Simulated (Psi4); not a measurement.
# CBrCl3 (SMILES ClC(Cl)(Cl)Br) at B2PLYP/def2-SVP (density fitting for correlation)

Aim: the energy change on altering one bond length of CBrCl3 at B2PLYP/def2-SVP (density fitting for correlation), from 2 runs. 

Program for the calculation: Psi4 1.11.

3 further runs of the same task are left out: 1 that didn't finish, 2 set aside as unsound or not needed. Runs told in other sessions of the task aren't counted.

## (1) The structure to begin with

The species is CBrCl3 (5 atoms), meant as a singlet with charge 0. As SMILES, `ClC(Cl)(Cl)Br`. Geometry: relaxed at PBE0-D4/def2-TZVP.

Bond lengths: Cl1–C2 1.759 Å, C2–Cl3 1.759 Å, C2–Cl4 1.759 Å, C2–Br5 1.945 Å. Angles: Cl1–C2–Cl3 109.7°, Cl1–C2–Cl4 109.7°, Cl1–C2–Br5 109.3°, Cl3–C2–Cl4 109.7°, Cl3–C2–Br5 109.3°, Cl4–C2–Br5 109.3°.

## (2) The energy at B2PLYP/def2-SVP (density fitting for correlation)

Contents of cbrcl3.in:

```
memory 2200 mb

molecule geom {
  0 1
  Cl
  C 1 R2
  Cl 2 R3 1 A3
  Cl 2 R4 3 A4 1 D4
  Br 2 R5 3 A5 4 D5

  R2 = 1.759026
  R3 = 1.759022
  A3 = 109.68605
  R4 = 1.759031
  A4 = 109.68562
  D4 = 120.52945
  R5 = 1.944654
  A5 = 109.25546
  D5 = 119.73427
  symmetry c1
  no_reorient
  no_com
}

set reference rks
set puream true
set e_convergence 1e-09
set d_convergence 1e-08
set scf_type pk
set dft_radial_points 99
set dft_spherical_points 590
set num_frozen_docc 25

E, wfn = energy('b2plyp/def2-SVP', return_wfn=True)
print_variables()
```

Started as:

```sh
$ psi4 cbrcl3.in cbrcl3.out -n 1
```

cbrcl3.out:

```text
[...]
  Running in c1 symmetry.
[...]
  Nuclear repulsion =  621.286939498917832
[...]
  Multiplicity = 1
[...]
  Nalpha       = 46
  Nbeta        = 46
[...]
    Number of basis functions: 100
[...]
   @RKS iter   1: -3990.60562130508515   -1.14806e+00   1.27348e-02 ADIIS/DIIS
[...]
   @RKS iter  11: -3990.91376633745494   -2.27374e-12   5.12761e-09 DIIS
[...]
    Orbital Energies [Eh]
    ---------------------
    Doubly Occupied:
       1A   -485.823616     2A   -102.913958     3A   -102.913957
       4A   -102.913900     5A    -63.606683     6A    -57.246877
       7A    -57.243510     8A    -57.243510     9A    -10.850129
      10A     -9.948727    11A     -9.948726    12A     -9.948692
      13A     -9.191850    14A     -7.595771    15A     -7.595770
      16A     -7.595746    17A     -7.587263    18A     -7.587261
      19A     -7.587260    20A     -7.587251    21A     -7.587246
      22A     -7.587245    23A     -6.936407    24A     -6.922879
      25A     -6.922879    26A     -2.896331    27A     -2.891843
      28A     -2.891843    29A     -2.879788    30A     -2.879787
      31A     -1.095855    32A     -0.968191    33A     -0.968190
      34A     -0.908539    35A     -0.702156    36A     -0.563885
[...]
  @RKS Final Energy: -3990.91376633745494
   => Energetics <=
    Nuclear Repulsion Energy =            621.2869394989178318
    One-Electron Energy =               -6777.6378086682943831
    Two-Electron Energy =                2251.8167988114714717
    DFT Exchange-Correlation Energy =     -86.3796959795493819
    Empirical Dispersion Energy =           0.0000000000000000
    VV10 Nonlocal Energy =                  0.0000000000000000
    Total Energy =                      -3990.9137663374549447
[...]
 Multipole Moments:
 ------------------------------------------------------------------------------------
     Multipole            Electronic (a.u.)      Nuclear  (a.u.)        Total (a.u.)
 ------------------------------------------------------------------------------------
 L = 1.  Multiply by 2.5417464519 to convert [e a0] to [Debye]
 Dipole X            :          7.8154717           -7.7954762            0.0199955
 Dipole Y            :          4.4642623           -4.4528534            0.0114089
 Dipole Z            :          3.1442860           -3.1362506            0.0080355
 Magnitude           :                                                    0.0243834
[...]
```

Wall time 16 s (1 thread of AMD EPYC 7R43 (Zen 3), shared host); peak memory 0.94 GiB.

## (3) The distorted shape at the same level

Contents of run.py:

```python
import numpy as np
from ase.calculators.psi4 import Psi4
from ase import Atoms

atoms = Atoms(['Cl', 'C', 'Cl', 'Cl', 'Br'], positions=[
    [0.688194, -0.637214, 1.775727],
    [0.476604, -0.173974, 0.092037],
    [-1.695240, 0.443310, -0.269970],
    [0.889464, -1.528454, -0.951573],
    [1.645674, 1.326576, -0.312073],
])
calc = Psi4(atoms=atoms, method='b2plyp', basis='def2-SVP', memory='2200MB', num_threads=1, charge=0, multiplicity=1, label='psi4-calc')
calc.psi4.set_options({'puream': True, 'e_convergence': 1e-09, 'd_convergence': 1e-08, 'scf_type': 'pk', 'dft_radial_points': 99, 'dft_spherical_points': 590, 'num_frozen_docc': 25})
atoms.calc = calc

print(f'energy: {atoms.get_potential_energy():.6f} eV')
```

Started as:

```sh
$ python run.py
```

psi4-calc.dat:

```text
[...]
  Running in c1 symmetry.
[...]
  Nuclear repulsion =  586.862808725791638
[...]
  Multiplicity = 1
[...]
  Nalpha       = 46
  Nbeta        = 46
[...]
    Number of basis functions: 100
[...]
   @RKS iter   1: -3990.52009289460057   -1.49550e+00   1.28937e-02 ADIIS/DIIS
[...]
   @RKS iter  12: -3990.86819405312099   -1.95541e-11   7.68185e-09 DIIS
[...]
    Orbital Energies [Eh]
    ---------------------
    Doubly Occupied:
       1A   -485.841748     2A   -102.935092     3A   -102.935053
       4A   -102.880512     5A    -63.624487     6A    -57.264779
       7A    -57.261363     8A    -57.261228     9A    -10.874432
      10A     -9.968750    11A     -9.968726    12A     -9.908908
      13A     -9.209421    14A     -7.615817    15A     -7.615801
      16A     -7.607510    17A     -7.607505    18A     -7.607105
      19A     -7.607093    20A     -7.556372    21A     -7.547835
      22A     -7.547829    23A     -6.954139    24A     -6.940502
      25A     -6.940054    26A     -2.914055    27A     -2.909668
      28A     -2.909255    29A     -2.897086    30A     -2.897079
      31A     -1.078050    32A     -0.980562    33A     -0.924066
      34A     -0.891313    35A     -0.709292    36A     -0.561475
[...]
  @RKS Final Energy: -3990.86819405312099
   => Energetics <=
    Nuclear Repulsion Energy =            586.8628087257916377
    One-Electron Energy =               -6708.4625016607715224
    Two-Electron Energy =                2217.0421881192478395
    DFT Exchange-Correlation Energy =     -86.3106892373885444
    Empirical Dispersion Energy =           0.0000000000000000
    VV10 Nonlocal Energy =                  0.0000000000000000
    Total Energy =                      -3990.8681940531209875
[...]
 Multipole Moments:
 ------------------------------------------------------------------------------------
     Multipole            Electronic (a.u.)      Nuclear  (a.u.)        Total (a.u.)
 ------------------------------------------------------------------------------------
 L = 1.  Multiply by 2.5417464519 to convert [e a0] to [Debye]
 Dipole X            :          7.0526537           -6.2580608            0.7945930
 Dipole Y            :          7.0208423           -7.1841237           -0.1632815
 Dipole Z            :         -1.7739127            1.8859223            0.1120096
 Magnitude           :                                                    0.8188925
[...]
```

The script printed:

```text
energy: -108604.165080 eV
```

Run time: 16 s. Hardware: 1 thread of AMD EPYC 7R43 (Zen 3), shared host; peak memory 0.96 GiB.

## (4) Outcome

Level: B2PLYP/def2-SVP (density fitting for correlation), 25 core orbitals frozen.

| quantity | value |
| --- | --- |
| first shape: total energy | -3991.16977 Eh |
| first shape: HOMO energy (SCF part's orbitals) | -9.61 eV |
| first shape: LUMO energy (SCF part's orbitals) | 0.07 eV |
| first shape: HOMO–LUMO gap (SCF part's orbitals) | 9.68 eV |
| distorted shape: total energy | -3991.12948 Eh |
| distorted shape: HOMO energy (SCF part's orbitals) | -9.69 eV |
| distorted shape: LUMO energy (SCF part's orbitals) | -2.40 eV |
| distorted shape: HOMO–LUMO gap (SCF part's orbitals) | 7.29 eV |
| energy change with the C2–Cl3 bond stretched from 1.759 to 2.287 Å | 1.096 eV |

What this shows: With the C2–Cl3 bond stretched from 1.759 to 2.287 Å the energy rises by 1.10 eV (106 kJ/mol). The first shape isn't relaxed at this level, so the change isn't measured from a minimum. 
